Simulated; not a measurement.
# Sn3Se2: one candidate structure, part 2 of 2

Aim: relax Sn3Se2 from this start, anti-tetradymite type (R-3m, No. 166), and see where it ends.

DFT PBE, scalar-relativistic, plane waves, PAW.

## Step 4: The relaxation

Contents of input.yaml:

```yaml
crystal:
  lattice:
    - [2.0050746528, 1.1576303905, 9.8712365795]
    - [-2.0050746528, 1.1576303905, 9.8712365795]
    - [0.0, -2.3152607811, 9.8712365795]
  atoms:
    - { symbol: Sn, position: [0.0, 0.0, 0.0] }
    - { symbol: Sn, position: [0.2059849898, 0.2059849898, 0.2059849898] }
    - { symbol: Sn, position: [0.7940150102, 0.7940150102, 0.7940150102] }
    - { symbol: Se, position: [0.397765661, 0.397765661, 0.397765661] }
    - { symbol: Se, position: [0.602234339, 0.602234339, 0.602234339] }
basis:
  ecutwfc: 420
kpoints:
  mp_grid: { grid: [12, 12, 12] }
hamiltonian:
  xc: pbe
scf:
  occupations: { method: gaussian, width: 0.1 }
output:
  forces: true
  stress: true
  eigenvalues: true
relax:
  adjacent_minimum: "off"
  f_tol: 0.01
  max_steps: 80
  cell: { stress_tol: 0.05 }
```

Launch:

```
$ dft run input.yaml --threads 1 --pin off --max-ram 2560MiB --backend cpu --events-out ev --progress --plain --runs-dir out
```

Log:

```text
Warning: RAYON_NUM_THREADS=1 ignored (pool sized by the plan → 1); use --threads N
basis.fft_grid_basis auto: the FFT boxes are laid along the combinations [[1, 0, -1], [0, 1, -1], [0, 0, 1]] of the cell's own vectors, 4.010, 4.010 and 10.139 Å long. The dense box has 27×27×72 points. Along the cell's own vectors, as sized, it would have 72×72×72, 7.11 times as many. Of the 12 symmetry operations that the crystal satisfies within crystal.symmetry.tolerance (time reversal apart; of a slab, those that keep its plane) the dense box along the cell's own vectors carries 12, and the one as laid loses 8 of those. basis.fft_grid_basis: typed keeps the cell's own vectors: state it where this run's energies or levels are differenced outside the engine with another run's, or held beside a run that keeps those vectors.
Engine: dft, aarch64-unknown-linux-gnu
Pseudopotentials: kind: paw
Pseudopotential: Sn, paw, valence charge 14, recommended cutoff 420 eV (normal), Sn.paw
Pseudopotential: Se, paw, valence charge 16, recommended cutoff 420 eV (normal), Se.paw
Functional definition: PBE
  parameter kappa = 0.804
  parameter beta = 0.06672455060314922
  exchange = pbe_x(kappa = kappa, mu = beta*pi^2/3)
  correlation = pbe_c(beta = beta)
Crystal: 5 atoms, lattice volume = 137.475 Å³
Basis set: ecut = 420 eV, 2733 PW (Γ), FFT grids on a1−a3, a2−a3, a3, exchange–correlation on 54×54×144 points (8 copies of the dense FFT grid, shifted against one another)
Bands: 45, of which v1, the nominal top of the filled ones, is band 37 counted from 1 (36 counted from 0)
Symmetry: 12 space group operations
Space group: R-3m (ITA 166), of the structure as read, at distance tolerance 5.2e-5 Å
k-points: 189 of 1728
Non-local potential: Sn, projectors of the file, l = 0: 2, l = 1: 2, l = 2: 2, l = 3: 2
Non-local potential: Se, projectors of the file, l = 0: 2, l = 1: 2, l = 2: 3, l = 3: 1
PAW form: soft (Blöchl's): semilocal exchange-correlation on the pseudo side does not see the compensation charge
PAW one-centre angular grid: Sn, 590 points (default); XC on 64 Gauss nodes
PAW one-centre angular grid: Se, 590 points (default); XC on 64 Gauss nodes
Initial density: superposition of atomic densities (neutral atoms: chi_scale 0, normalization atom), corrected by the library's trained network
Initial wavefunctions: pseudopotential atomic-orbital guess
Functional: x = pbe(κ = 0.804, μ = 0.2195149727645171), c = pbe(β = 0.06672455060314922)
SCF iter   1: F=—  HF=-29011.821381 eV  |F-HF|=—  |Δ(HF+E_count)|=         —  Δρ=1.60e-3  dr2=1.32e-2  ethr=1.77e-3  ⟨swp⟩=7.6  Hψ=34051  notcnv=0  defer=14
preconditioner: auto → Kerker (q_TF=auto, 2.461 Å⁻¹)  [metal: Δε(μ)=0.011 eV  Ē_g=17.388 eV  σ=0.100 eV  W_gap=0.06  n_scr=36 (ndim 8)  ℏωp=23.3 eV  f_vac=0.002  D(μ)=2.55/eV (n_scr^D=10)]
SCF iter   2: F=—  HF=-29011.818296 eV  |F-HF|=—  |Δ(HF+E_count)|=   3.09e-3  Δρ=9.57e-4  dr2=6.54e-3  ethr=1.79e-5  ⟨swp⟩=2.0  Hψ=11143  notcnv=0  defer=17
SCF iter   3: F=—  HF=-29011.817572 eV  |F-HF|=—  |Δ(HF+E_count)|=   7.24e-4  Δρ=4.85e-4  dr2=6.72e-4  ethr=8.84e-6  ⟨swp⟩=3.0  Hψ=13426  notcnv=0  defer=17
SCF iter   4: F=—  HF=-29011.817352 eV  |F-HF|=—  |Δ(HF+E_count)|=   2.20e-4  Δρ=2.21e-4  dr2=1.30e-4  ethr=9.07e-7  ⟨swp⟩=2.2  Hψ=14916  notcnv=0  defer=17
SCF iter   5: F=—  HF=-29011.817339 eV  |F-HF|=—  |Δ(HF+E_count)|=   1.29e-5  Δρ=8.26e-5  dr2=2.06e-5  ethr=1.75e-7  ⟨swp⟩=2.0  Hψ=13194  notcnv=0  defer=17
SCF iter   6: F=—  HF=-29011.817339 eV  |F-HF|=—  |Δ(HF+E_count)|=   3.40e-7  Δρ=4.58e-5  dr2=3.78e-6  ethr=2.78e-8  ⟨swp⟩=2.0  Hψ=14988  notcnv=0  defer=17
SCF iter   7: F=—  HF=-29011.817340 eV  |F-HF|=—  |Δ(HF+E_count)|=   3.63e-7  Δρ=1.12e-5  dr2=3.25e-7  ethr=5.10e-9  ⟨swp⟩=2.0  Hψ=14990  notcnv=0  defer=17
SCF iter   8: F=-29011.817340 eV  HF=-29011.817340 eV  |F-HF|=2.90e-9  |Δ(HF+E_count)|=   1.13e-7  Δρ=3.28e-6  dr2=2.02e-8  ethr=1.35e-10  ⟨swp⟩=9.6  Hψ=36101  notcnv=0
SCF 1 converged in 8 iterations: F = -29011.817340 eV  dr2 = 2.02e-8
relax step   1: F+E_penalty+E_count = -29011.81733989 eV  Δ(F+E_penalty+E_count) = +0.000e0 eV  max|allowed force component| = 2.405e-2 eV/Å  Δτ_max = 0.0000 Å  P = +0.184 GPa  Ω = 137.475 Å³  (8 SCF iters, dr2 threshold 1.00e-7 eV, accepted)
Crystal: 5 atoms, lattice volume = 137.848 Å³
Basis set: ecut = 420 eV, 2739 PW (Γ), FFT grids on a1−a3, a2−a3, a3, exchange–correlation on 54×54×144 points (8 copies of the dense FFT grid, shifted against one another)
Initial density: handed on by an earlier stage of this run
Initial wavefunctions: those handed on with the density
iter 1 solved again at ethr=2.21e-6 eV; its pass at ethr=3.10e-3 eV (dr2=1.63e-3 eV) is discarded
SCF iter   1: F=—  HF=-29011.820680 eV  |F-HF|=—  |Δ(HF+E_count)|=         —  Δρ=5.97e-4  dr2=1.74e-3  ethr=2.21e-6  ⟨swp⟩=2.3  Hψ=44195  notcnv=0
preconditioner: auto → Kerker (q_TF=auto, 2.460 Å⁻¹)  [metal: Δε(μ)=0.032 eV  Ē_g=17.377 eV  σ=0.100 eV  W_gap=0.17  n_scr=36 (ndim 8)  ℏωp=23.2 eV  f_vac=0.001  D(μ)=2.49/eV (n_scr^D=4)]
SCF iter   2: F=—  HF=-29011.820483 eV  |F-HF|=—  |Δ(HF+E_count)|=   1.97e-4  Δρ=3.33e-4  dr2=7.19e-4  ethr=2.21e-6  ⟨swp⟩=1.0  Hψ=8505  notcnv=0
SCF iter   3: F=—  HF=-29011.820383 eV  |F-HF|=—  |Δ(HF+E_count)|=   1.00e-4  Δρ=9.46e-5  dr2=6.58e-5  ethr=9.72e-7  ⟨swp⟩=2.0  Hψ=9796  notcnv=0
SCF iter   4: F=—  HF=-29011.820377 eV  |F-HF|=—  |Δ(HF+E_count)|=   6.06e-6  Δρ=5.67e-5  dr2=1.26e-5  ethr=8.89e-8  ⟨swp⟩=2.2  Hψ=14831  notcnv=0
SCF iter   5: F=—  HF=-29011.820375 eV  |F-HF|=—  |Δ(HF+E_count)|=   1.93e-6  Δρ=2.16e-5  dr2=1.34e-6  ethr=1.71e-8  ⟨swp⟩=2.0  Hψ=15483  notcnv=0
SCF iter   6: F=-29011.820375 eV  HF=-29011.820375 eV  |F-HF|=1.94e-9  |Δ(HF+E_count)|=   2.66e-7  Δρ=7.04e-6  dr2=1.19e-7  ethr=6.76e-10  ⟨swp⟩=6.3  Hψ=33943  notcnv=0
SCF 2 converged in 6 iterations: F = -29011.820375 eV  dr2 = 1.19e-7
relax step   2: F+E_penalty+E_count = -29011.82037537 eV  Δ(F+E_penalty+E_count) = -3.035e-3 eV  max|allowed force component| = 6.102e-2 eV/Å  Δτ_max = 0.0069 Å  P = -0.105 GPa  Ω = 137.848 Å³  energy of the carried Pulay correction = -5.676e-5 eV  (6 SCF iters, dr2 threshold 5.00e-7 eV, accepted)
Crystal: 5 atoms, lattice volume = 137.833 Å³
Basis set: ecut = 420 eV, 2721 PW (Γ), FFT grids on a1−a3, a2−a3, a3, exchange–correlation on 54×54×144 points (8 copies of the dense FFT grid, shifted against one another)
iter 1 solved again at ethr=8.96e-7 eV; its pass at ethr=3.10e-3 eV (dr2=6.63e-4 eV) is discarded
SCF iter   1: F=—  HF=-29011.822241 eV  |F-HF|=—  |Δ(HF+E_count)|=         —  Δρ=4.96e-4  dr2=7.26e-4  ethr=8.96e-7  ⟨swp⟩=2.8  Hψ=42210  notcnv=0
preconditioner: auto → Kerker (q_TF=auto, 2.460 Å⁻¹)  [metal: Δε(μ)=0.024 eV  Ē_g=17.377 eV  σ=0.100 eV  W_gap=0.13  n_scr=36 (ndim 8)  ℏωp=23.2 eV  f_vac=0.001  D(μ)=2.42/eV (n_scr^D=4)]
SCF iter   2: F=—  HF=-29011.822149 eV  |F-HF|=—  |Δ(HF+E_count)|=   9.22e-5  Δρ=2.65e-4  dr2=2.87e-4  ethr=8.96e-7  ⟨swp⟩=1.0  Hψ=8505  notcnv=0
SCF iter   3: F=—  HF=-29011.822115 eV  |F-HF|=—  |Δ(HF+E_count)|=   3.35e-5  Δρ=6.34e-5  dr2=2.99e-5  ethr=3.87e-7  ⟨swp⟩=2.9  Hψ=15303  notcnv=0
SCF iter   4: F=—  HF=-29011.822106 eV  |F-HF|=—  |Δ(HF+E_count)|=   8.55e-6  Δρ=3.20e-5  dr2=5.79e-6  ethr=4.04e-8  ⟨swp⟩=2.0  Hψ=11605  notcnv=0
SCF iter   5: F=—  HF=-29011.822105 eV  |F-HF|=—  |Δ(HF+E_count)|=   1.12e-6  Δρ=1.19e-5  dr2=8.50e-7  ethr=7.83e-9  ⟨swp⟩=2.0  Hψ=15306  notcnv=0
SCF iter   6: F=-29011.822105 eV  HF=-29011.822105 eV  |F-HF|=4.87e-9  |Δ(HF+E_count)|=   4.49e-9  Δρ=6.69e-6  dr2=1.12e-7  ethr=3.14e-10  ⟨swp⟩=6.2  Hψ=35725  notcnv=0
SCF 3 converged in 6 iterations: F = -29011.822105 eV  dr2 = 1.12e-7
relax step   3: F+E_penalty+E_count = -29011.82210535 eV  Δ(F+E_penalty+E_count) = -1.730e-3 eV  max|allowed force component| = 3.805e-2 eV/Å  Δτ_max = 0.0122 Å  P = -0.100 GPa  Ω = 137.833 Å³  energy of the carried Pulay correction = -5.458e-5 eV  (6 SCF iters, dr2 threshold 2.33e-7 eV, accepted)
Crystal: 5 atoms, lattice volume = 137.457 Å³
Basis set: ecut = 420 eV, 2727 PW (Γ), FFT grids on a1−a3, a2−a3, a3, exchange–correlation on 54×54×144 points (8 copies of the dense FFT grid, shifted against one another)
iter 1 solved again at ethr=4.56e-7 eV; its pass at ethr=3.10e-3 eV (dr2=3.38e-4 eV) is discarded
SCF iter   1: F=—  HF=-29011.822920 eV  |F-HF|=—  |Δ(HF+E_count)|=         —  Δρ=3.50e-4  dr2=3.52e-4  ethr=4.56e-7  ⟨swp⟩=2.6  Hψ=44029  notcnv=0
preconditioner: auto → Kerker (q_TF=auto, 2.461 Å⁻¹)  [metal: Δε(μ)=0.004 eV  Ē_g=17.380 eV  σ=0.100 eV  W_gap=0.02  n_scr=36 (ndim 8)  ℏωp=23.3 eV  f_vac=0.000  D(μ)=2.36/eV (n_scr^D=4)]
SCF iter   2: F=—  HF=-29011.822890 eV  |F-HF|=—  |Δ(HF+E_count)|=   3.02e-5  Δρ=1.97e-4  dr2=1.57e-4  ethr=4.56e-7  ⟨swp⟩=1.0  Hψ=8505  notcnv=0
SCF iter   3: F=—  HF=-29011.822878 eV  |F-HF|=—  |Δ(HF+E_count)|=   1.24e-5  Δρ=4.04e-5  dr2=1.59e-5  ethr=2.12e-7  ⟨swp⟩=2.0  Hψ=10669  notcnv=0
SCF iter   4: F=—  HF=-29011.822870 eV  |F-HF|=—  |Δ(HF+E_count)|=   7.78e-6  Δρ=2.02e-5  dr2=1.94e-6  ethr=2.14e-8  ⟨swp⟩=2.0  Hψ=13151  notcnv=0
SCF iter   5: F=—  HF=-29011.822869 eV  |F-HF|=—  |Δ(HF+E_count)|=   5.28e-7  Δρ=9.98e-6  dr2=5.27e-7  ethr=2.62e-9  ⟨swp⟩=2.0  Hψ=15356  notcnv=0
SCF iter   6: F=-29011.822869 eV  HF=-29011.822869 eV  |F-HF|=1.56e-8  |Δ(HF+E_count)|=  9.46e-11  Δρ=4.69e-6  dr2=6.82e-8  ethr=1.22e-10  ⟨swp⟩=3.9  Hψ=32203  notcnv=0
SCF 4 converged in 6 iterations: F = -29011.822869 eV  dr2 = 6.82e-8
relax step   4: F+E_penalty+E_count = -29011.82286920 eV  Δ(F+E_penalty+E_count) = -7.638e-4 eV  max|allowed force component| = 1.653e-2 eV/Å  Δτ_max = 0.0106 Å  P = +0.028 GPa  Ω = 137.457 Å³  energy of the carried Pulay correction = +2.783e-6 eV  (6 SCF iters, dr2 threshold 9.05e-8 eV, accepted)
Crystal: 5 atoms, lattice volume = 137.664 Å³
iter 1 solved again at ethr=7.98e-7 eV; its pass at ethr=3.10e-3 eV (dr2=5.90e-4 eV) is discarded
SCF iter   1: F=—  HF=-29011.823010 eV  |F-HF|=—  |Δ(HF+E_count)|=         —  Δρ=2.27e-4  dr2=5.86e-4  ethr=7.98e-7  ⟨swp⟩=2.1  Hψ=37419  notcnv=0
preconditioner: auto → Kerker (q_TF=auto, 2.460 Å⁻¹)  [metal: Δε(μ)=0.002 eV  Ē_g=17.373 eV  σ=0.100 eV  W_gap=0.01  n_scr=36 (ndim 8)  ℏωp=23.3 eV  f_vac=0.000  D(μ)=2.37/eV (n_scr^D=4)]
SCF iter   2: F=—  HF=-29011.822975 eV  |F-HF|=—  |Δ(HF+E_count)|=   3.55e-5  Δρ=1.27e-4  dr2=2.73e-4  ethr=7.92e-7  ⟨swp⟩=1.0  Hψ=8505  notcnv=0
SCF iter   3: F=—  HF=-29011.822950 eV  |F-HF|=—  |Δ(HF+E_count)|=   2.47e-5  Δρ=3.84e-5  dr2=1.96e-5  ethr=3.69e-7  ⟨swp⟩=1.4  Hψ=8606  notcnv=0
SCF iter   4: F=—  HF=-29011.822937 eV  |F-HF|=—  |Δ(HF+E_count)|=   1.27e-5  Δρ=2.36e-5  dr2=2.17e-6  ethr=2.64e-8  ⟨swp⟩=2.1  Hψ=13882  notcnv=0
SCF iter   5: F=—  HF=-29011.822936 eV  |F-HF|=—  |Δ(HF+E_count)|=   7.17e-7  Δρ=9.39e-6  dr2=2.47e-7  ethr=2.94e-9  ⟨swp⟩=2.0  Hψ=15448  notcnv=0
SCF iter   6: F=—  HF=-29011.822937 eV  |F-HF|=—  |Δ(HF+E_count)|=   6.84e-8  Δρ=4.27e-6  dr2=4.42e-8  ethr=3.34e-10  ⟨swp⟩=2.0  Hψ=9955  notcnv=0
SCF iter   7: F=-29011.822937 eV  HF=-29011.822937 eV  |F-HF|=6.11e-10  |Δ(HF+E_count)|=   1.21e-8  Δρ=1.07e-6  dr2=2.76e-9  ethr=2.31e-11  ⟨swp⟩=5.0  Hψ=30417  notcnv=0
SCF 5 converged in 7 iterations: F = -29011.822937 eV  dr2 = 2.76e-9
relax step   5: F+E_penalty+E_count = -29011.82293654 eV  Δ(F+E_penalty+E_count) = -6.734e-5 eV  max|allowed force component| = 7.784e-3 eV/Å  Δτ_max = 0.0034 Å  P = -0.018 GPa  Ω = 137.664 Å³  energy of the carried Pulay correction = -2.882e-5 eV  (7 SCF iters, dr2 threshold 1.71e-8 eV, accepted)
Initial wavefunctions: pseudopotential atomic-orbital guess (no wavefunctions were taken with the density)
iter 1 solved again at ethr=2.19e-7 eV; its pass at ethr=3.10e-3 eV (dr2=1.62e-4 eV) is discarded
SCF iter   1: F=—  HF=-29011.821743 eV  |F-HF|=—  |Δ(HF+E_count)|=         —  Δρ=2.91e-4  dr2=2.56e-6  ethr=2.19e-7  ⟨swp⟩=3.0  Hψ=52805  notcnv=0
SCF iter   2: F=—  HF=-29011.822685 eV  |F-HF|=—  |Δ(HF+E_count)|=   9.42e-4  Δρ=1.48e-4  dr2=6.51e-7  ethr=3.47e-9  ⟨swp⟩=2.0  Hψ=10420  notcnv=0
SCF iter   3: F=—  HF=-29011.823009 eV  |F-HF|=—  |Δ(HF+E_count)|=   3.24e-4  Δρ=2.64e-6  dr2=2.89e-9  ethr=8.80e-10  ⟨swp⟩=2.0  Hψ=9760  notcnv=0
SCF iter   4: F=—  HF=-29011.823010 eV  |F-HF|=—  |Δ(HF+E_count)|=   7.43e-8  Δρ=5.77e-7  dr2=5.53e-10  ethr=3.90e-12  ⟨swp⟩=2.0  Hψ=15515  notcnv=0
SCF iter   5: F=—  HF=-29011.823010 eV  |F-HF|=—  |Δ(HF+E_count)|=  5.97e-10  Δρ=3.02e-7  dr2=2.48e-10  ethr=1.00e-12  ⟨swp⟩=2.1  Hψ=14619  notcnv=0
SCF iter   6: F=—  HF=-29011.823010 eV  |F-HF|=—  |Δ(HF+E_count)|=  1.09e-10  Δρ=1.20e-7  dr2=5.49e-11  ethr=1.00e-12  ⟨swp⟩=1.3  Hψ=8574  notcnv=0
SCF iter   7: F=-29011.823010 eV  HF=-29011.823010 eV  |F-HF|=3.64e-12  |Δ(HF+E_count)|=  1.09e-11  Δρ=3.31e-8  dr2=4.10e-12  ethr=1.00e-12  ⟨swp⟩=4.1  Hψ=24685  notcnv=0
SCF 6 converged in 7 iterations: F = -29011.823010 eV  dr2 = 4.10e-12
relax step   6: F+E_penalty+E_count = -29011.82300953 eV  Δ(F+E_penalty+E_count) = -7.299e-5 eV  max|allowed force component| = 7.793e-3 eV/Å  Δτ_max = 0.0000 Å  P = -0.018 GPa  Ω = 137.664 Å³  stress off target by 1.98e-2 GPa  SCF on the basis re-selected at this cell (its energy is not comparable with the rows above)  (7 SCF iters)
basis re-selected at this cell: Δ(F+E_penalty+E_count) = -7.299e-5 eV, ΔP = -0.000 GPa vs the last step (what re-selecting the basis moved, of the pressure what is left beyond the Pulay correction that the steps carried, after the strain that the cell walked since its last selection, with what the two solves' SCF thresholds leave and, on support functions, any second-order correction that the steps lacked; it is no measure of the basis error at this ecutwfc). This SCF's stress stands 1.98e-2 GPa from its target on what of the cell is left free (relax.cell.stress_tol is 5.00e-2 GPa) and its largest allowed force component is 7.79e-3 eV/Å (relax.f_tol is 1.00e-2 eV/Å): within both
SCF converged after 7 iterations
Free energy (F): -29011.823010 eV
Harris-Foulkes:  -29011.823010 eV  (|F-HF|=3.64e-12)
Internal energy: -29011.811167 eV  (E = F + TS)
E sigma→0 (E₀):  -29011.817088 eV
Entropy (-TS):   -0.011843 eV (-2.369 meV/atom)
Fermi energy:    9.508875 eV
--- Per-component energies (eV) ---
  E_band       = -1046.481054
  E_kinetic    = 791.102093
  E_local      = -7673.985053  (includes V_loc(G=0)·N_el)
  E_nonlocal   = -1289.009940
  E_hartree    = 4113.425535
  E_xc         = -1356.624185
  E_vxc        = -484.274112  (∫ρ·V_xc dr)
  E_paw        = -16224.757868  (= ΣΔE_a)
  E_vpaw       = -617.163828  (= ΣTr[D̂ρ^β])
  E_aug_tail   = -0.001254  (compensation charges beyond the density's cutoff)
  E_ewald      = -7371.960496
  E_smearing   = -0.011843  (= −TS)
  E_closure    = 0.000000  (closes the sum)
  Σ components = -29011.823010   (vs F -29011.823010, Δ=0.00e0)
--- Forces (eV/Å), atoms counted from 1 ---
  atom   1  Sn     0.00000000    -0.00000000     0.00000000
  atom   2  Sn    -0.00000000     0.00000000    -0.00158474
  atom   3  Sn     0.00000000    -0.00000000     0.00158474
  atom   4  Se    -0.00000000    -0.00000000     0.00779262
  atom   5  Se     0.00000000     0.00000000    -0.00779262
  max |Σ_I F_I| component: 0.00e0 eV/Å
--- Stress (GPa, compression-positive) ---
       -0.019756      -0.000000       0.000000
       -0.000000      -0.019756      -0.000000
        0.000000      -0.000000      -0.014934
  P = ⅓ Tr σ = -0.0181 GPa (-0.181 kbar)
--- Band table (eV; the first three rows and the last of 189) ---
  k-point 0: bands = ["-38.5867", "-38.5867", "-38.5763", "-38.5763", "-38.5763", "-38.5763", "-38.5424", "-38.5424", "-38.5424", "-38.5424", "-12.3155", "-12.3155", "-12.2832", "-12.2818", "-12.2818", "-12.2674", "-12.2668", "-12.2668", "-12.2526", "-12.2526", "-12.2460", "-12.2427", "-12.2427", "-12.2097", "-12.2097", "-4.6547", "-4.2756", "0.0279", "2.4231", "2.8334", "7.6682", "7.6682", "7.7737", "7.7737", "7.9226", "7.9276", "11.4537", "11.5589", "11.9244", "11.9244", "12.0559", "12.0559", "13.9789", "13.9789", "14.5619"]
  k-point 1: bands = ["-38.5867", "-38.5867", "-38.5763", "-38.5763", "-38.5763", "-38.5763", "-38.5424", "-38.5424", "-38.5424", "-38.5424", "-12.3167", "-12.3149", "-12.2827", "-12.2796", "-12.2796", "-12.2679", "-12.2660", "-12.2651", "-12.2537", "-12.2527", "-12.2467", "-12.2435", "-12.2426", "-12.2108", "-12.2092", "-4.6035", "-4.2316", "0.1124", "2.4048", "2.9000", "6.9820", "7.0634", "7.5221", "7.7477", "8.2973", "8.5345", "10.7435", "11.0237", "11.5616", "12.1472", "12.5425", "12.8039", "13.4156", "13.7122", "14.1976"]
  k-point 2: bands = ["-38.5867", "-38.5867", "-38.5764", "-38.5763", "-38.5763", "-38.5763", "-38.5424", "-38.5424", "-38.5423", "-38.5423", "-12.3190", "-12.3136", "-12.2847", "-12.2735", "-12.2712", "-12.2705", "-12.2626", "-12.2608", "-12.2564", "-12.2524", "-12.2498", "-12.2451", "-12.2417", "-12.2133", "-12.2082", "-4.4565", "-4.1072", "0.3636", "2.3448", "3.0533", "6.1876", "6.3289", "7.2410", "7.5899", "7.9261", "8.9626", "10.0862", "10.4962", "11.2575", "11.9587", "12.7677", "12.9348", "13.3658", "13.4931", "13.6868"]
  k-point 188: bands = ["-38.5867", "-38.5867", "-38.5763", "-38.5763", "-38.5763", "-38.5763", "-38.5424", "-38.5424", "-38.5424", "-38.5424", "-12.3154", "-12.3154", "-12.2835", "-12.2819", "-12.2819", "-12.2670", "-12.2669", "-12.2669", "-12.2521", "-12.2521", "-12.2462", "-12.2431", "-12.2431", "-12.2096", "-12.2096", "-4.6214", "-4.3226", "0.4614", "1.1354", "4.3341", "6.1092", "7.6658", "7.6658", "7.7777", "7.7777", "9.7451", "10.1779", "11.5535", "11.5535", "12.9586", "13.0769", "13.0769", "13.1388", "13.1388", "13.1823"]
--- Relaxed structure (5 steps of the walk, 5 accepted, 1 SCFs on fresh bases) ---
  F+E_penalty+E_count = -29011.82300953 eV   max|allowed force component| = 7.793e-3 eV/Å   (the final SCF, on the basis selected at the relaxed cell)
  cell:  # Å, volume = 137.6641 Å³
    - [1.983483174083076, 1.145164544472904, 10.101197885743634]
    - [-1.983483174083076, 1.145164544472904, 10.101197885743634]
    - [5.070381840710082e-34, -2.2903290889969714, 10.101197885737832]
  atoms:
    - { symbol: Sn, position: [-1.0617333417372298e-20, -1.0617333417372273e-20, -1.0617333417560379e-20] }
    - { symbol: Sn, position: [0.20663620741083244, 0.20663620741083244, 0.2066362074108324] }
    - { symbol: Sn, position: [0.7933637925891674, 0.7933637925891674, 0.7933637925891673] }
    - { symbol: Se, position: [0.39783710942832967, 0.39783710942832967, 0.3978371094283296] }
    - { symbol: Se, position: [0.6021628905716703, 0.6021628905716703, 0.6021628905716703] }
```

Run time: 7.5 min. Hardware: 1 thread of Arm Neoverse V1, shared host; peak memory 0.97 GiB.

Step by step:

| step | E - E(step 1) (eV/cell) | largest force component (eV/Å) | pressure (GPa) | volume (Å³) |
| --- | --- | --- | --- | --- |
| 1 | 0.0000 | 0.0240 | 0.18 | 137.47 |
| 2 | -0.0030 | 0.0610 | -0.10 | 137.85 |
| 3 | -0.0048 | 0.0381 | -0.10 | 137.83 |
| 4 | -0.0055 | 0.0165 | 0.03 | 137.46 |
| 5 | -0.0056 | 0.0078 | -0.02 | 137.66 |
| 6 | -0.0057 | 0.0078 | -0.02 | 137.66 |

Step 1 is the start. Step 6 repeats the geometry before it on a plane-wave basis chosen anew for that cell, so its energy need not be comparable with the rows above.

Lengths and angles in the start's conventional setting:

|  | before | after | change |
| --- | --- | --- | --- |
| a (Å) | 4.010 | 3.967 | -1.1 % |
| b (Å) | 4.010 | 3.967 | -1.1 % |
| c (Å) | 29.614 | 30.304 | +2.3 % |
| volume (Å³/atom) | 27.49 | 27.53 | +0.1 % |
| shortest distance (Å) | 2.972 | 2.966 | -0.2 % |
| space group (0.01 Å) | R-3m | R-3m | same |

The run keeps the 12 symmetry operations of the start, so it could not have lowered the symmetry.

## Step 5: Results

This closing draws on all 2 parts. Changes of volume or cell count from the first structure of part 1.

Formation energies count from the elements, computed with the same settings in runs not shown here.

| quantity | value |
| --- | --- |
| cell (conventional) | a = 3.967 Å, b = 3.967 Å, c = 30.304 Å, α = 90.00°, β = 90.00°, γ = 120.00° |
| space group | R-3m (No. 166) |
| volume | 27.53 Å³/atom |
| gap on the mesh | none (metal) |
| formation energy from the elements | -0.204 eV/atom |

**Reading.** The space group stayed R-3m, and from the first guess the volume went from 26.25 to 27.53 Å³/atom. With -0.20 eV/atom it lies under the elements, which doesn't yet make it stable against other compounds of them.
